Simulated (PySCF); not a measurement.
**C₂H₁₁AlS₂Si: a tour of settings**

Aim: see how C₂H₁₁AlS₂Si (`C[S+](C)[AlH2-][S][SiH3]`) answers to the choice of functional, basis, grid and SCF options.

Computed with PySCF 2.14.0, with density-fitted response routines of our own, on a single molecule in the gas phase. Atoms are numbered from 0 throughout.

### 1 The starting structure

17 atoms, charge 0, multiplicity 1; geometry from: GFN2-xTB.

Bonds of the start (Å): C0–S1 1.82, S1–C2 1.81, S1–Al3 2.45, Al3–S4 2.22, S4–Si5 2.13, C0–H6 1.09, C0–H7 1.09, C0–H8 1.09, C2–H9 1.09, C2–H10 1.09, C2–H11 1.09, Al3–H12 1.55, Al3–H13 1.55, Si5–H14 1.45, Si5–H15 1.46, Si5–H16 1.45.

### 2 NMR shieldings: PBE0/pcSseg-1

Job settings and geometry (Å):

```
{"job": {"kind": "nmr", "xc": "PBE0", "basis": "pcSseg-1"}, "charge": 0, "multiplicity": 1}
C     -1.525625    -1.836115    -0.608724
S     -1.848537    -0.074886    -0.917646
C     -2.224480     0.475779     0.769676
Al     0.444070     0.784572    -0.830891
S      1.368247    -0.304046     0.869651
Si     3.241854     0.636181     0.503185
H     -0.724747    -1.942774     0.120114
H     -2.442089    -2.298969    -0.256067
H     -1.228838    -2.273213    -1.557029
H     -3.100047    -0.058787     1.124437
H     -1.365326     0.296417     1.417061
H     -2.433590     1.540390     0.714067
H      0.054643     2.257940    -0.532086
H      0.892473     0.340146    -2.246798
H      4.107913    -0.343855    -0.134117
H      3.047157     1.797170    -0.364787
H      3.729922     1.016081     1.819229
```

Method: GIAO PBE0/pcSseg-1 NMR shielding, non-relativistic, gas phase.

The run is started by

```
$ OMP_NUM_THREADS=1 python probes_run.py task.json out
```

The driver reads the jobs from task.json and runs them one after another.

The log of the run:

```text
coarse grid: 15488 points
cycle   1  E = -1410.4361327917  dE =  1.808e-01  |g| = 3.340e-01  |ddm| = 3.584e+00
cycle   2  E = -1410.4388178520  dE = -2.685e-03  |g| = 3.368e-01  |ddm| = 8.642e-01
cycle   3  E = -1410.4690958364  dE = -3.028e-02  |g| = 4.920e-02  |ddm| = 4.940e-01
cycle   4  E = -1410.4697778577  dE = -6.820e-04  |g| = 1.153e-02  |ddm| = 8.653e-02
cycle   5  E = -1410.4698151348  dE = -3.728e-05  |g| = 3.167e-03  |ddm| = 1.791e-02
cycle   6  E = -1410.4698173618  dE = -2.227e-06  |g| = 1.099e-03  |ddm| = 4.072e-03
final grid: 128816 points
cycle   7  E = -1410.5083915057  dE = -2.193e-05  |g| = 7.204e-03  |ddm| = 2.368e-02
cycle   8  E = -1410.5083855560  dE =  5.950e-06  |g| = 8.641e-03  |ddm| = 1.309e-02
cycle   9  E = -1410.5084037094  dE = -1.815e-05  |g| = 3.702e-04  |ddm| = 7.432e-03
cycle  10  E = -1410.5084037427  dE = -3.336e-08  |g| = 1.008e-04  |ddm| = 5.146e-04
cycle  11  E = -1410.5084037452  dE = -2.482e-09  |g| = 4.110e-05  |ddm| = 1.990e-04
cycle  12  E = -1410.5084037458  dE = -5.334e-10  |g| = 5.021e-06  |ddm| = 6.281e-05
converged SCF energy = -1410.5084037458

GIAO shielding tensors (ppm)
atom      isotropic    diamagn.    paramagn.     s11        s22        s33       span
  0 C      163.981     253.349     -89.368    147.694    157.368    186.882     39.188
  1 S      605.217    1060.033    -454.816    464.360    607.587    743.706    279.346
  2 C      162.886     253.794     -90.909    144.315    157.851    186.492     42.177
  3 Al     417.096     797.240    -380.144    395.348    425.006    430.935     35.587
  4 S      920.837    1062.831    -141.994    897.840    927.018    937.653     39.812
  5 Si     418.321     879.163    -460.842    378.919    420.752    455.290     76.370
  6 H       28.617      32.235      -3.618     21.312     29.872     34.668     13.356
  7 H       29.693      29.651       0.042     24.263     26.939     37.877     13.614
  8 H       29.595      30.476      -0.881     25.148     25.726     37.912     12.764
  9 H       29.709      29.852      -0.144     24.317     26.938     37.871     13.554
 10 H       28.482      32.211      -3.729     21.517     29.930     34.000     12.483
 11 H       29.470      30.601      -1.132     24.983     25.727     37.699     12.717
 12 H       27.563      31.284      -3.721     23.575     26.348     32.767      9.192
 13 H       27.431      30.818      -3.388     23.234     26.122     32.936      9.702
 14 H       27.032      28.466      -1.434     22.507     24.664     33.927     11.420
 15 H       27.045      28.618      -1.573     22.667     26.259     32.210      9.543
 16 H       26.904      28.318      -1.415     22.348     24.485     33.878     11.529
```

Run time: 35 s. Hardware: 1 thread of Arm Neoverse V2, shared host; peak memory 0.83 GiB.

Shifts follow as δ = σ(reference) − σ, with reference shieldings (ppm) from runs at the same level and on the same kind of geometry: ¹H TMS 31.72, ¹³C TMS 186.9, ²⁹Si TMS 349.2, ³³S CS2 504, ²⁷Al AlH4- 490.0. The references are single molecules in the gas phase. Shifts against hydride references such as AlH4− lie on their own scale. Atoms listed in one row are averaged.

| atoms | environment | σ (ppm) | δ (ppm) |
| --- | --- | --- | --- |
| C0, C2 | methyl carbon bonded to S | 163.4 | 23.5 |
| H14, H15, H16 | hydrogen on a silicon bonded to S | 26.99 | 4.72 |
| H12, H13 | hydrogen on an aluminium bonded to 2 S | 27.50 | 4.22 |
| H6, H7, H8, H9, H10, H11 | hydrogen on a methyl carbon bonded to S | 29.26 | 2.46 |
| S1 | sulfur bonded to 2 C, Al | 605 | -101 |
| S4 | sulfur bonded to Al, Si | 921 | -417 |
| Al3 | aluminium bonded to 2 S, 2 H | 417.1 | 72.9 |
| Si5 | silicon bonded to S, 3 H | 418.3 | -69.2 |

Charges from the same density, by scheme (e):

| atoms | Mulliken | IAO | Hirshfeld | ESP fit |
| --- | --- | --- | --- | --- |
| C0, C2 | -0.38 | -0.50 | -0.10 | -0.51 |
| S1 | -0.10 | 0.30 | 0.17 | 0.07 |
| Al3 | 0.66 | 0.45 | 0.26 | 0.46 |
| S4 | -0.66 | -0.56 | -0.26 | -0.49 |
| Si5 | 0.45 | 0.57 | 0.29 | 0.35 |

Mayer bond orders: C0–S1 0.97, S1–C2 0.97, S1–Al3 0.37, Al3–S4 0.81, S4–Si5 0.98.

The fields below are evaluated on a grid from the run's orbitals.

Frontier orbitals at PBE0/pcSseg-1, with the share of their density that lies nearest to each atom:

| orbital | energy (eV) | lies on |
| --- | --- | --- |
| HOMO | -6.68 | S4 69 %; H12, H13 about 8 % each |
| LUMO | 0.00 | S1 37 %; C0 13 %; H6, H7, H8 about 6 % each |

ELF in a plane through or near 5 of the atoms.

Values, 10 rows by 14 columns:
```
0.00 0.00 0.00 0.00 0.00 0.00 0.00 0.00 0.00 0.00 0.00 0.00 0.00 0.00
0.00 0.00 0.00 0.00 0.00 0.00 0.00 0.00 0.00 0.01 0.00 0.00 0.00 0.00
0.00 0.00 0.00 0.00 0.00 0.00 0.00 0.00 0.52 0.89 0.04 0.00 0.00 0.00
0.00 0.00 0.03 0.08 0.02 0.03 0.04 0.03 0.58 0.62 0.81 0.23 0.00 0.00
0.00 0.01 0.25 0.35 0.30 0.46 0.67 0.03 0.54 0.51 0.79 0.13 0.00 0.00
0.00 0.02 0.22 0.61 0.22 0.69 0.87 0.11 0.13 0.24 0.03 0.00 0.00 0.00
0.00 0.11 0.99 1.00 0.29 0.61 0.72 0.03 0.87 0.22 0.99 0.67 0.00 0.00
0.00 0.02 0.96 1.00 0.03 0.10 0.14 0.02 0.39 0.60 0.69 0.17 0.00 0.00
0.00 0.00 0.00 0.02 0.00 0.00 0.00 0.00 0.07 0.18 0.01 0.00 0.00 0.00
0.00 0.00 0.00 0.00 0.00 0.00 0.00 0.00 0.00 0.00 0.00 0.00 0.00 0.00
```
The map spans 13.1 Å across and 9.8 Å up, centred on the molecule. Atoms in the plane (x, y in Å): C0 (2.0, -1.4), C2 (2.0, 1.3), Si5 (-3.3, -0.1), H7 (3.0, -1.4), H14 (-3.8, -1.4).

On the surface of density 0.002 e/bohr³ the electrostatic potential runs from -1.10 V near S4 to 1.52 V near H9.

### 3 TDDFT and polarisability: PBE0/def2-SVPD

Same as in step 2 but for these lines:

```diff
@@ -1,2 +1,2 @@
-{"job": {"kind": "nmr", "xc": "PBE0", "basis": "pcSseg-1"}, "charge": 0, "multiplicity": 1}
+{"job": {"kind": "uv", "xc": "PBE0", "basis": "def2-SVPD", "nstates": 6, "ntriplets": 2}, "charge": 0, "multiplicity": 1}
 C     -1.525625    -1.836115    -0.608724
```

Method: TDDFT PBE0/def2-SVPD, vertical, gas phase, core orbitals frozen in the response.

The log of the run:

```text
coarse grid: 15488 points
cycle   1  E = -1409.9342554555  dE =  1.424e-01  |g| = 3.130e-01  |ddm| = 4.651e+00
cycle   2  E = -1409.9367890133  dE = -2.534e-03  |g| = 3.081e-01  |ddm| = 1.128e+00
cycle   3  E = -1409.9652910144  dE = -2.850e-02  |g| = 5.218e-02  |ddm| = 5.910e-01
cycle   4  E = -1409.9662126115  dE = -9.216e-04  |g| = 1.463e-02  |ddm| = 1.417e-01
cycle   5  E = -1409.9662840625  dE = -7.145e-05  |g| = 3.136e-03  |ddm| = 3.951e-02
cycle   6  E = -1409.9662869980  dE = -2.935e-06  |g| = 9.356e-04  |ddm| = 7.424e-03
final grid: 128816 points
cycle   7  E = -1410.1179422708  dE = -2.426e-05  |g| = 7.576e-03  |ddm| = 7.379e-02
cycle   8  E = -1410.1179347349  dE =  7.536e-06  |g| = 9.157e-03  |ddm| = 2.307e-02
cycle   9  E = -1410.1179574626  dE = -2.273e-05  |g| = 3.637e-04  |ddm| = 1.258e-02
cycle  10  E = -1410.1179575034  dE = -4.084e-08  |g| = 1.114e-04  |ddm| = 9.749e-04
cycle  11  E = -1410.1179575069  dE = -3.501e-09  |g| = 4.369e-05  |ddm| = 2.872e-04
cycle  12  E = -1410.1179575076  dE = -6.744e-10  |g| = 8.304e-06  |ddm| = 9.267e-05
converged SCF energy = -1410.1179575076

Static polarisability (au): isotropic 123.976, principal 110.324 112.585 149.020

Singlet excitations
state   eV       nm        f      main configurations
  1   5.4358    228.1   0.01430   H->L 0.66, H->L+1 0.22
  2   5.6286    220.3   0.00452   H->L+2 0.36, H->L+1 0.28, H->L 0.28
  3   5.6553    219.2   0.00114   H->L+2 0.43, H->L+1 0.43
  4   5.9917    206.9   0.00037   H->L+3 0.79
  5   6.3361    195.7   0.00506   H->L+4 0.87
  6   6.4422    192.5   0.00110   H-3->L 0.42, H-1->L 0.21, H-3->L+1 0.13

Triplet excitations (Tamm-Dancoff, eV): 5.1808 5.4821
```

Wall time 47 s (1 thread of Arm Neoverse V2, shared host); peak memory 0.9 GiB.

The orbitals next to the gap, with their largest atomic shares:

| orbital | eV | atoms |
| --- | --- | --- |
| HOMO−3 | -8.20 | S1 40 %, Al3 14 %, H12 12 % |
| HOMO−2 | -8.13 | Al3 27 %, H13 19 %, H12 16 % |
| HOMO−1 | -7.89 | S4 46 %, Al3 20 %, H13 13 % |
| HOMO | -6.68 | S4 63 %, Al3 11 %, Si5 8 % |
| LUMO | -0.20 | S1 41 %, C0 15 %, Al3 8 % |
| LUMO+1 | -0.07 | S1 34 %, C2 13 %, S4 10 % |
| LUMO+2 | 0.12 | S1 21 %, Al3 16 %, S4 12 % |

With each of the 6 states as a Gaussian band of 0.4 eV half-width at 1/e, the curve within the window shown has maxima at 226 nm (ε 780), 198 nm (ε 270) L/(mol cm). Beyond the last state computed it falls off for lack of states. The curve at chosen wavelengths:

```csv
nm,ε (L/mol/cm)
184,99
187,155
190,209
193,249
196,268
198,271
201,271
204,279
207,312
210,375
213,465
216,569
219,667
221,719
224,767
227,772
230,734
233,662
236,568
239,464
242,363
244,301
247,220
250,156
253,106
256,70
```

Leading natural transition orbitals of singlet state 1: the hole lies on S4 68 %; H12, H13 about 8 % each; the particle on S1, S4 about 12 % each; H6, H14, H16 about 8 % each; Si5 8 %.

Ground-state properties from the same run:

| property | computed |
| --- | --- |
| dipole moment (D) | 3.97 |
| polarisability (Å³) | 18.37 |
| HOMO–LUMO gap (eV) | 6.47 |
| −ε(HOMO) (eV) | 6.68 |

### 4 Nuclear shieldings: revPBE/def2-SVPD

Same as in step 3 but for these lines:

```diff
@@ -1,2 +1,2 @@
-{"job": {"kind": "uv", "xc": "PBE0", "basis": "def2-SVPD", "nstates": 6, "ntriplets": 2}, "charge": 0, "multiplicity": 1}
+{"job": {"kind": "nmr", "xc": "revPBE", "basis": "def2-SVPD", "pop": true, "grid": 4}, "charge": 0, "multiplicity": 1}
 C     -1.525625    -1.836115    -0.608724
```

Level: GIAO revPBE/def2-SVPD NMR shielding, non-relativistic, gas phase.

The log of the run:

```text
coarse grid: 15488 points
cycle   1  E = -1410.1763040582  dE =  8.685e-02  |g| = 4.382e-01  |ddm| = 4.928e+00
cycle   2  E = -1410.1243639996  dE =  5.194e-02  |g| = 6.154e-01  |ddm| = 1.585e+00
cycle   3  E = -1410.2328922600  dE = -1.085e-01  |g| = 1.087e-01  |ddm| = 1.005e+00
cycle   4  E = -1410.2371178072  dE = -4.226e-03  |g| = 2.803e-02  |ddm| = 2.901e-01
cycle   5  E = -1410.2373871588  dE = -2.694e-04  |g| = 7.916e-03  |ddm| = 7.021e-02
cycle   6  E = -1410.2374068805  dE = -1.972e-05  |g| = 2.331e-03  |ddm| = 1.700e-02
cycle   7  E = -1410.2374087864  dE = -1.906e-06  |g| = 5.648e-04  |ddm| = 5.263e-03
final grid: 344992 points
cycle   8  E = -1410.4394909613  dE = -2.622e-05  |g| = 1.330e-02  |ddm| = 1.209e-01
cycle   9  E = -1410.4394051641  dE =  8.580e-05  |g| = 2.188e-02  |ddm| = 4.505e-02
cycle  10  E = -1410.4395373236  dE = -1.322e-04  |g| = 1.112e-03  |ddm| = 2.925e-02
cycle  11  E = -1410.4395377674  dE = -4.438e-07  |g| = 2.282e-04  |ddm| = 2.805e-03
cycle  12  E = -1410.4395377831  dE = -1.562e-08  |g| = 9.964e-05  |ddm| = 6.309e-04
cycle  13  E = -1410.4395377864  dE = -3.329e-09  |g| = 2.279e-05  |ddm| = 2.076e-04
cycle  14  E = -1410.4395377865  dE = -1.560e-10  |g| = 7.077e-06  |ddm| = 5.330e-05
converged SCF energy = -1410.4395377865

GIAO shielding tensors (ppm)
atom      isotropic    diamagn.    paramagn.     s11        s22        s33       span
  0 C      167.808     238.545     -70.737    152.915    161.700    188.808     35.893
  1 S      623.803    1056.416    -432.613    486.908    634.140    750.361    263.453
  2 C      166.446     236.878     -70.431    149.506    161.943    187.890     38.384
  3 Al     452.113     801.492    -349.379    436.158    457.568    462.611     26.453
  4 S      916.419    1062.122    -145.702    896.175    920.630    932.452     36.277
  5 Si     454.211     879.493    -425.282    415.468    460.118    487.048     71.580
  6 H       28.623      34.297      -5.674     21.553     29.995     34.321     12.769
  7 H       29.788      25.828       3.959     24.720     27.212     37.431     12.711
  8 H       29.769      27.733       2.036     25.797     26.176     37.334     11.537
  9 H       29.821      26.312       3.509     24.785     27.265     37.414     12.629
 10 H       28.425      33.287      -4.862     21.607     30.009     33.660     12.053
 11 H       29.588      28.014       1.574     25.497     26.173     37.095     11.598
 12 H       27.201      31.216      -4.015     23.445     25.850     32.309      8.864
 13 H       27.109      30.750      -3.641     23.148     25.667     32.511      9.362
 14 H       26.841      29.668      -2.827     22.299     24.525     33.699     11.400
 15 H       26.734      29.319      -2.585     22.646     25.595     31.961      9.316
 16 H       26.779      29.494      -2.715     22.277     24.524     33.535     11.258
```

It took 76 s on 1 thread of Arm Neoverse V2, shared host; peak memory 0.75 GiB.

Key values: σ C0 167.1, S1 624, S4 916, Al3 452.1, H14 26.78, H12 27.16 ppm (means over like atoms).

(Part 1 of 2 ends here.)
